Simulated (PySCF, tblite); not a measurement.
# C₅H₉BF₃ radical: geometry, infrared bands and EPR parameters

Wanted: the infrared bands and EPR parameters of C₅H₉BF₃ radical (`CBCC[CH]C(F)(F)F`), by calculation.

The runs use tblite 0.8.0 and PySCF 2.14.0, with density-fitted response routines of our own; the level of theory stands in each step. All values are computed, except where a source is named. Atoms count from 0, in the outputs and in this text.

## 1. Starting geometry

18 atoms, charge 0, multiplicity 2; geometry from: force field or distance geometry start.

Bonds of the start (Å): C0–B1 1.60, B1–C2 1.59, C2–C3 1.55, C3–C4 1.54, C4–C5 1.53, C5–F6 1.39, C5–F7 1.37, C5–F8 1.38, C0–H9 1.11, C0–H10 1.10, C0–H11 1.10, B1–H12 1.19, C2–H13 1.11, C2–H14 1.11, C3–H15 1.12, C3–H16 1.10, C4–H17 1.12.

## 2. Optimising the geometry with GFN2-xTB

The job: settings as JSON, then the geometry in Å.

```
{"job": {"kind": "relax", "xc": "GFN2-xTB", "basis": "xTB"}, "charge": 0, "multiplicity": 2}
C      3.115400     0.650900    -0.084300
B      1.743600     0.731000     0.725900
C      0.660700    -0.427100     0.598200
C     -0.665200     0.146400     0.045300
C     -1.711100    -0.976000    -0.051600
C     -3.082700    -0.453900    -0.499300
F     -2.986700     0.150200    -1.743700
F     -3.956700    -1.507300    -0.567900
F     -3.550600     0.459400     0.424100
H      2.879400     0.633600    -1.165700
H      3.726600     1.540400     0.146500
H      3.656800    -0.269300     0.198200
H      1.540300     1.645300     1.462600
H      1.038900    -1.211200    -0.092900
H      0.482500    -0.865800     1.598600
H     -1.042000     0.928000     0.756200
H     -0.494400     0.593600    -0.945900
H     -1.363600    -1.761700    -0.769400
```

Launch:

```bash
> OMP_NUM_THREADS=1 python probes_run.py task.json out
```

The driver reads the jobs from task.json and runs them one after another.

The program printed:

```text
step      E/eV     max force
  0    -833.31703    3.078
  1    -833.63545    1.740
  2    -833.80690    0.622
  3    -833.82480    0.476
  4    -833.84979    0.435
  5    -833.86153    0.454
  6    -833.88609    0.362
  7    -833.90061    0.390
  8    -833.91566    0.351
  9    -833.92559    0.243
 10    -833.93372    0.227
 11    -833.93936    0.134
 12    -833.94306    0.131
 13    -833.94537    0.118
 14    -833.94703    0.100
 15    -833.94842    0.085
 16    -833.94953    0.068
 17    -833.95038    0.069
 18    -833.95104    0.076
 19    -833.95158    0.059
 20    -833.95202    0.054
 21    -833.95237    0.039
 22    -833.95267    0.038
 23    -833.95300    0.049
 24    -833.95347    0.063
 25    -833.95405    0.055
 26    -833.95462    0.064
 27    -833.95506    0.058
 28    -833.95543    0.052
 29    -833.95584    0.058
 30    -833.95631    0.061
 31    -833.95678    0.059
 32    -833.95722    0.059
 33    -833.95771    0.055
 34    -833.95834    0.074
 35    -833.95903    0.060
 36    -833.95962    0.054
 37    -833.96011    0.049
 38    -833.96070    0.087
 39    -833.96155    0.115
 40    -833.96267    0.107
 41    -833.96385    0.073
 42    -833.96483    0.060
 43    -833.96564    0.086
 44    -833.96616    0.123
 45    -833.96670    0.127
 46    -833.96719    0.060
 47    -833.96766    0.044
 48    -833.96799    0.052
 49    -833.96875    0.076
 50    -833.96965    0.077
 51    -833.97069    0.059
 52    -833.97160    0.064
 53    -833.97247    0.066
 54    -833.97339    0.073
 55    -833.97447    0.071
 56    -833.97564    0.074
 57    -833.97642    0.124
 58    -833.97766    0.127
 59    -833.97856    0.071
 60    -833.98009    0.066
 61    -833.98090    0.088
 62    -833.98267    0.119
 63    -833.98445    0.116
 64    -833.98653    0.082
 65    -833.98802    0.134
 66    -833.98888    0.133
 67    -833.99083    0.093
 68    -833.99197    0.074
 69    -833.99314    0.109
 70    -833.99388    0.063
 71    -833.99472    0.069
 72    -833.99546    0.060
 73    -833.99603    0.063
 74    -833.99675    0.069
 75    -833.99743    0.063
 76    -833.99783    0.046
 77    -833.99807    0.034
 78    -833.99838    0.041
 79    -833.99891    0.056
 80    -833.99968    0.065
 81    -834.00050    0.064
 82    -834.00123    0.074
 83    -834.00189    0.078
 84    -834.00278    0.074
 85    -834.00393    0.061
 86    -834.00483    0.058
 87    -834.00549    0.088
 88    -834.00621    0.104
 89    -834.00690    0.132
 90    -834.00793    0.106
 91    -834.00907    0.069
 92    -834.00988    0.096
 93    -834.01080    0.094
 94    -834.01206    0.100
 95    -834.01336    0.095
 96    -834.01454    0.153
 97    -834.01555    0.076
 98    -834.01658    0.062
 99    -834.01708    0.060
100    -834.01780    0.069
101    -834.01839    0.056
102    -834.01888    0.040
103    -834.01917    0.052
104    -834.01940    0.035
105    -834.01960    0.032
106    -834.01988    0.037
107    -834.02006    0.041
108    -834.02032    0.042
109    -834.02053    0.038
110    -834.02076    0.030
111    -834.02096    0.029
112    -834.02115    0.035
113    -834.02129    0.032
114    -834.02140    0.025
115    -834.02147    0.017
116    -834.02152    0.014
117    -834.02156    0.014
118    -834.02161    0.016
119    -834.02165    0.014
120    -834.02168    0.014
121    -834.02170    0.017
122    -834.02173    0.017
123    -834.02175    0.013
124    -834.02177    0.009
```

Relaxation path: (not every step is listed)

| step | energy from step 0 (eV) | largest force (eV/Å) |
| --- | --- | --- |
| 0 | 0.0000 | 3.0784 |
| 1 | -0.3184 | 1.7398 |
| 2 | -0.4899 | 0.6217 |
| 3 | -0.5078 | 0.4760 |
| 4 | -0.5328 | 0.4346 |
| 5 | -0.5445 | 0.4541 |
| 6 | -0.5691 | 0.3620 |
| 7 | -0.5836 | 0.3903 |
| 8 | -0.5986 | 0.3511 |
| 19 | -0.6345 | 0.0592 |
| 30 | -0.6393 | 0.0610 |
| 41 | -0.6468 | 0.0730 |
| 52 | -0.6546 | 0.0641 |
| 63 | -0.6674 | 0.1161 |
| 74 | -0.6797 | 0.0691 |
| 85 | -0.6869 | 0.0613 |
| 96 | -0.6975 | 0.1533 |
| 107 | -0.7030 | 0.0406 |
| 118 | -0.7046 | 0.0162 |
| 119 | -0.7046 | 0.0142 |
| 120 | -0.7046 | 0.0144 |
| 121 | -0.7047 | 0.0173 |
| 122 | -0.7047 | 0.0173 |
| 123 | -0.7047 | 0.0132 |
| 124 | -0.7047 | 0.0091 |

Close pairs (by a distance rule), those that changed most:

| bond | before (Å) | after (Å) | change (Å) |
| --- | --- | --- | --- |
| C3–C4 | 1.537 | 1.470 | -0.067 |
| C4–C5 | 1.534 | 1.470 | -0.064 |
| C4–H17 | 1.120 | 1.074 | -0.045 |
| C5–F6 | 1.387 | 1.356 | -0.031 |
| C5–F7 | 1.370 | 1.340 | -0.030 |
| C0–B1 | 1.595 | 1.569 | -0.027 |
| C3–H15 | 1.122 | 1.102 | -0.020 |
| B1–H12 | 1.192 | 1.172 | -0.020 |

The end geometry stands in the next job.

## 3. Vibrational analysis with GFN2-xTB

The job: settings as JSON, then the geometry in Å.

```
{"job": {"kind": "ir", "xc": "GFN2-xTB", "basis": "xTB"}, "charge": 0, "multiplicity": 2}
C      3.288648     0.497814     0.198885
B      1.771648     0.893265     0.249574
C      0.670108    -0.229683     0.138102
C     -0.785684     0.249634     0.136025
C     -1.754321    -0.848316     0.005173
C     -3.114449    -0.587187    -0.487611
F     -3.139811     0.057817    -1.679557
F     -3.836424    -1.705477    -0.645574
F     -3.841165     0.212797     0.342617
H      3.739318     0.906319    -0.706298
H      3.846056     0.944097     1.021366
H      3.479776    -0.572470     0.203355
H      1.471527     2.021041     0.358834
H      0.842476    -0.812910    -0.771211
H      0.803625    -0.943970     0.956041
H     -0.972730     0.797447     1.073700
H     -0.951980     0.980353    -0.663579
H     -1.525378    -1.854252     0.305211
```

The program printed:

```text
mode    cm-1     km/mol
  1     -13.7      1.11
  2      23.9      0.57
  3      45.9      0.78
  4      69.7      0.89
  5      97.8      3.10
  6     115.5      1.16
  7     185.5      3.45
  8     276.3      1.00
  9     291.6      6.13
 10     347.5      2.87
 11     397.9      0.85
 12     415.6     10.10
 13     502.2      4.50
 14     509.4     16.40
 15     518.8     12.71
 16     594.5     25.97
 17     664.0      5.89
 18     783.4     34.29
 19     794.6     30.35
 20     833.5     85.24
 21     898.8     98.49
 22     935.0    344.58
 23     967.9     20.23
 24    1017.3     14.59
 25    1025.4    178.89
 26    1051.4     25.21
 27    1086.6     67.49
 28    1128.0     27.63
 29    1146.0    300.71
 30    1165.4     37.68
 31    1212.0     26.91
 32    1245.2    111.49
 33    1308.0      2.60
 34    1358.7     33.33
 35    1381.5     32.43
 36    1419.2     19.33
 37    1447.7     16.75
 38    1478.1      1.47
 39    1489.8      2.67
 40    2629.0    121.88
 41    2827.3      4.83
 42    2935.0      5.96
 43    2947.8     27.54
 44    2971.1     24.20
 45    2996.2     20.29
 46    3019.8     18.60
 47    3039.6     37.02
 48    3142.3      3.19
```

Which atoms move in the most intense modes:

| cm⁻¹ | km/mol | atoms |
| --- | --- | --- |
| 834 | 85.2 | C4 23 %, F8 22 %, F6 18 % |
| 899 | 98.5 | B1 19 %, H12 12 %, C2 11 % |
| 935 | 344.6 | C5 71 %, F6 12 %, F8 11 % |
| 1025 | 178.9 | C5 38 %, F7 14 % |
| 1087 | 67.5 | H15 31 %, C5 13 % |
| 1146 | 300.7 | C5 33 %, B1 14 %, C4 13 %, H17 11 % |
| 1245 | 111.5 | H16 37 %, H13 15 %, C4 11 % |
| 2629 | 121.9 | H12 92 % |

## 4. g tensor and hyperfine couplings: B3LYP/pcH-1

Settings changed since step 3:

```diff
@@ -1,2 +1,2 @@
-{"job": {"kind": "ir", "xc": "GFN2-xTB", "basis": "xTB"}, "charge": 0, "multiplicity": 2}
+{"job": {"kind": "epr", "basis": "pcH-1"}, "charge": 0, "multiplicity": 2}
 C      3.288648     0.497814     0.198885
```

Method: UKS B3LYP, pcH-1 on B C F H, non-relativistic, mean-field spin-orbit, GIAO.

The program printed:

```text
UKS, coarse grid
  cycle   1  E = -520.13263860  |g| = 7.22e-01
  cycle   2  E = -519.92347988  |g| = 1.12e+00
  cycle   3  E = -520.31680346  |g| = 7.30e-02
  cycle   4  E = -520.31854860  |g| = 4.10e-02
  cycle   5  E = -520.31928348  |g| = 5.83e-03
  cycle   6  E = -520.31929874  |g| = 2.99e-03
  cycle   7  E = -520.31930187  |g| = 1.30e-03
  cycle   8  E = -520.31930208  |g| = 4.55e-04
UKS, final grid
  cycle   1  E = -520.31924168  |g| = 5.57e-04
  cycle   2  E = -520.31924160  |g| = 7.87e-04
  cycle   3  E = -520.31924178  |g| = 8.05e-05
  cycle   4  E = -520.31924178  |g| = 1.59e-05
E = -520.31924178 Eh   <S^2> = 0.7535 (exact 0.7500)
g shifts (ppm)      1          2          3
  rmc          -163       -163       -163
  gc             72         16         23
  oz_so         -79        307        693
  total        -170        160        552
hyperfine (MHz)  atom isotope    a_iso     a_fc   dipolar eigenvalues
    0   13C       0.26       0.26     -0.17     -0.16      0.33
    1   11B      -0.66      -0.66     -0.58     -0.43      1.01
    2   13C      11.33      11.33     -1.97     -1.80      3.77
    3   13C     -31.59     -31.59     -2.81      0.99      1.83
    4   13C      86.12      86.12    -80.22    -79.83    160.05
    5   13C     -39.78     -39.78     -3.47      1.19      2.28
    6   19F      77.25      77.25    -54.45    -52.75    107.20
    7   19F      -0.88      -0.88    -19.66    -11.24     30.90
    8   19F     125.69     125.69    -74.59    -71.09    145.68
    9    1H       0.55       0.55     -0.41     -0.37      0.78
   10    1H      -0.26      -0.26     -0.39     -0.36      0.76
   11    1H       0.27       0.27     -0.55     -0.49      1.04
   12    1H      -0.16      -0.16     -1.08     -0.90      1.99
   13    1H      -1.03      -1.03     -3.95     -2.63      6.58
   14    1H       0.08       0.08     -2.98     -2.77      5.74
   15    1H     155.36     155.36     -5.95     -2.97      8.92
   16    1H      57.16      57.16     -5.05     -3.93      8.98
   17    1H     -64.68     -64.68    -38.18     -0.87     39.04
```

Wall time 77 s (1 thread of Arm Neoverse V2, shared host); peak memory 1.1 GiB.

Principal g values 2.00215, 2.00248, 2.00287; g(iso) = 2.00250, against 2.00232 for a free electron.

Mean a(iso) over the nuclei that a row names, and the largest dipolar term of the row (other rows stand at the frozen geometry):

| nuclei | isotope | a(iso) (MHz) | a(iso) (G, at g = 2.0023) | largest dipolar term (MHz) |
| --- | --- | --- | --- | --- |
| H15, H16 | 1H | 106.3 | 37.9 | 9.0 |
| C4 | 13C | 86.1 | 30.7 | 160.1 |
| F6, F7, F8 | 19F | 67.4 | 24.0 | 145.7 |
| H17 | 1H | -64.7 | -23.1 | 39.0 |
| C5 | 13C | -39.8 | -14.2 | -3.5 |
| C3 | 13C | -31.6 | -11.3 | -2.8 |
| C2 | 13C | 11.3 | 4.0 | 3.8 |
| B1 | 11B | -0.7 | -0.2 | 1.0 |
| H13, H14 | 1H | -0.5 | -0.2 | 6.6 |
| C0 | 13C | 0.3 | 0.1 | 0.3 |
| H9, H10, H11 | 1H | 0.2 | 0.1 | 1.0 |
| H12 | 1H | -0.2 | -0.1 | 2.0 |

Mulliken spin populations:

C0 0.00; B1 0.00; C2 0.01; C3 -0.09; C4 1.01; C5 -0.03; F6 0.02; F7 0.00; F8 0.03; H9 0.00; H10 0.00; H11 0.00; H12 0.00; H13 0.00; H14 0.00; H15 0.06; H16 0.02; H17 -0.04

In first order the couplings over 0.8 MHz of 1H, 19F give 24 distinct lines over 171.0 G, if the averaged nuclei exchange fast; the same motion can average rows kept apart here too.

Orbitals, density, ELF and potential are computed afterwards from the orbital file.

ELF in a plane through or near 8 of the atoms.

Values, 10 rows by 14 columns:
```
0.00 0.00 0.00 0.00 0.00 0.00 0.00 0.00 0.00 0.00 0.00 0.00 0.00 0.00
0.00 0.00 0.00 0.00 0.05 0.19 0.01 0.00 0.00 0.00 0.00 0.00 0.00 0.00
0.00 0.00 0.00 0.00 0.92 1.00 0.34 0.01 0.04 0.00 0.02 0.01 0.00 0.00
0.00 0.00 0.05 0.03 0.75 1.00 0.29 0.41 0.60 0.01 0.45 0.56 0.02 0.00
0.00 0.02 0.57 0.64 0.80 0.73 0.59 0.49 0.52 0.14 0.62 0.40 0.01 0.00
0.00 0.02 0.53 0.39 0.84 0.61 0.46 0.89 0.92 0.62 0.13 0.44 0.22 0.00
0.00 0.00 0.10 0.96 0.81 0.05 0.68 0.22 0.67 0.74 0.25 0.79 0.32 0.00
0.00 0.00 0.07 0.98 0.82 0.01 0.18 0.03 0.88 0.93 0.08 0.47 0.04 0.00
0.00 0.00 0.00 0.01 0.00 0.00 0.00 0.00 0.03 0.07 0.00 0.00 0.00 0.00
0.00 0.00 0.00 0.00 0.00 0.00 0.00 0.00 0.00 0.00 0.00 0.00 0.00 0.00
```
The map spans 13.5 Å across and 8.6 Å up, centred on the molecule. Atoms in the plane (x, y in Å): C0 (-3.3, -0.1), B1 (-1.9, 0.5), C2 (-0.6, -0.4), C3 (0.7, 0.4), C4 (1.9, -0.5), C5 (3.2, 0.0), H11 (-3.3, -1.2), H12 (-1.9, 1.7).

log10 of the density (e/Å³) in the same plane.

Ten even steps from '0' (-4.0) to '9' (1.4):
```
0000000000000000000000000000
0000000001110000000000000000
0000000122221100000000000000
0000001233332211110000000000
0000012345543233321123210000
0001223356764445433455431000
0012334467765456544566542000
0012455567765567654577653000
0023566678976678766677653100
0023567777777779777787653100
0023567976679777787787764200
0023467766678766797778875300
0012457765567665677668875300
0012346654456555676557764200
0001345543344444565445553100
0000123332223323344323321000
0000011111111111222211100000
0000000000000000111000000000
0000000000000000000000000000
0000000000000000000000000000
```
The map spans 13.5 Å across and 8.6 Å up, centred on the molecule. Atoms in the plane (x, y in Å): C0 (-3.3, -0.1), B1 (-1.9, 0.5), C2 (-0.6, -0.4), C3 (0.7, 0.4), C4 (1.9, -0.5), C5 (3.2, 0.0), H11 (-3.3, -1.2), H12 (-1.9, 1.7).

On the surface of density 0.002 e/bohr³ the electrostatic potential runs from -0.81 V near F8 to 1.39 V near B1.

The spin density lies nearest to C4 66 %; H17 10 %; H15 6 %.

## 5. What came out

| quantity | value |
| --- | --- |
| strongest single infrared mode (GFN2-xTB) | 935 cm⁻¹, 345 km/mol |
| zero-point energy (GFN2-xTB) | 81.1 kcal/mol |
| g(iso) (B3LYP) | 2.00250 |
| ⟨S²⟩ | 0.754 (exact 0.75) |
| largest a(iso) (averaged by class) | 1H on H15, H16, 106.3 MHz |
| potential on the surface of density 0.002 e/bohr³, 1st and 99th percentile | -0.81 V and 1.39 V |

In words: Relaxing lowered the energy by 0.705 eV in 124 steps; the close pair that moved most is C3–C4, from 1.537 to 1.470 Å. The lowest mode is slightly imaginary (14i cm⁻¹), a soft motion within the noise of the Hessian, so the minimum is not strictly shown. The strongest single mode, at 935 cm⁻¹, moves mainly C5. Unscaled tight-binding wavenumbers are off by several per cent, some by more. Its intensities can rank the bands wrongly. Most of the unpaired spin sits on C4 (1.01 e). The isotropic g lies 0.2 ppt above the free-electron value. These values are for one conformer; the search (at its own cheap level) found 2 more, at 0.08, 0.19 kcal/mol, and measured spectra average over such forms.
